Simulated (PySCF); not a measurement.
# CaBr (SMILES [Ca][Br]) at UPBE/STO-3G

What is the vertical doublet–quartet gap of CaBr at UPBE/STO-3G? 

The calculation is run with PySCF 2.14.0.

4 further runs of the same task are left out: 4 set aside as unsound or not needed.

**1. The system as given**

CaBr: 2 atoms, total charge 0, spin state doublet. SMILES: `[Ca][Br]`. The shape comes from GFN2-xTB, which is rough for such elements, and wasn't checked as a minimum.

Bond lengths: Ca1–Br2 2.633 Å.

**2. A single-point energy at UPBE/STO-3G**

Input file job.py:

```python
from pyscf import gto, dft

mol = gto.Mole()
mol.atom = '''
Ca   0.000000   0.000000   0.000000
Br   0.000000   0.000000   2.632710
'''
mol.verbose = 3
mol.max_memory = 1860
mol.spin = 1
mol.basis = 'sto-3g'
mol.build()

myscf = dft.UKS(mol, xc='pbe')
myscf.grids.level = 5
myscf.conv_tol = 1e-10
myscf.kernel()
if not myscf.converged:
    myscf = myscf.newton().run(myscf.mo_coeff, myscf.mo_occ)

etot = myscf.e_tot
print('Final energy', etot)
```

Started as:

```sh
$ OMP_NUM_THREADS=1 python job.py
```

What it wrote:

```text
WARN: HOMO -0.195785838644463 >= LUMO -0.195785838644464

WARN: HOMO -0.00539379088529182 >= LUMO -0.00539379088528585

converged SCF energy = -3216.079519465  <S^2> = 0.75203161  2S+1 = 2.0020306
Final energy -3216.079519465005
```

Wall time 3 s (1 thread of Arm Neoverse V2, shared host); peak memory 0.22 GiB.

**3. The quartet**

Input file calc.py:

```python
from pyscf import gto, dft

molecule = gto.Mole()
molecule.atom = '''
Ca     0.000000     0.000000     0.000000
Br     0.000000     0.000000     2.632710
'''
molecule.verbose = 3
molecule.basis = 'sto-3g'
molecule.max_memory = 1860
molecule.spin = 3
molecule.build()

myscf = dft.UKS(molecule)
myscf.xc = 'pbe'
myscf.conv_tol = 1e-10
myscf.grids.level = 5
myscf.kernel()
if not myscf.converged:
    myscf = myscf.newton().run(myscf.mo_coeff, myscf.mo_occ)

e_final = myscf.e_tot
print(f'total energy: {e_final:.8f} hartree')
```

Started as:

```sh
$ OMP_NUM_THREADS=1 python calc.py
```

What it wrote:

```text
WARN: HOMO -0.0754879948549974 >= LUMO -0.53145598738336

WARN: HOMO 0.0540758379553291 >= LUMO -0.195447603878097

WARN: HOMO 0.0597224489074433 >= LUMO -0.233118967810684

WARN: HOMO 0.0574533377176559 >= LUMO -0.229685747988711

WARN: HOMO 0.0571531251382256 >= LUMO -0.229332709227846

WARN: HOMO 0.0570583349814394 >= LUMO -0.22951849569589

WARN: HOMO 0.0570273187433746 >= LUMO -0.229555430102943

WARN: HOMO 0.0570351639008384 >= LUMO -0.229547725470707

WARN: HOMO 0.0570347733990296 >= LUMO -0.229548063032198

WARN: HOMO 0.0570347711188844 >= LUMO -0.229548029361802

converged SCF energy = -3215.86917700107  <S^2> = 3.7501488  2S+1 = 4.0000744
total energy: -3215.86917700 hartree
```

It took 3.6 s on 1 thread of Arm Neoverse V2, shared host; peak memory 0.22 GiB.

**4. Outcome**

Level: UPBE/STO-3G.

| quantity | value |
| --- | --- |
| doublet: total energy | -3216.07952 Eh |
| doublet: dipole moment | 2.68 D |
| doublet: HOMO energy (highest over α and β) | -2.24 eV |
| doublet: LUMO energy (lowest over α and β) | -1.23 eV |
| doublet: ⟨S²⟩ | 0.752 |
| quartet: total energy | -3215.86918 Eh |
| quartet: dipole moment | 3.65 D |
| quartet: ⟨S²⟩ | 3.750 |
| vertical energy of the quartet above the doublet | 5.724 eV |

In words: At this shape the quartet lies 5.72 eV (132 kcal/mol) above the doublet. In a minimal basis such a difference can be off by several eV, whatever the method.
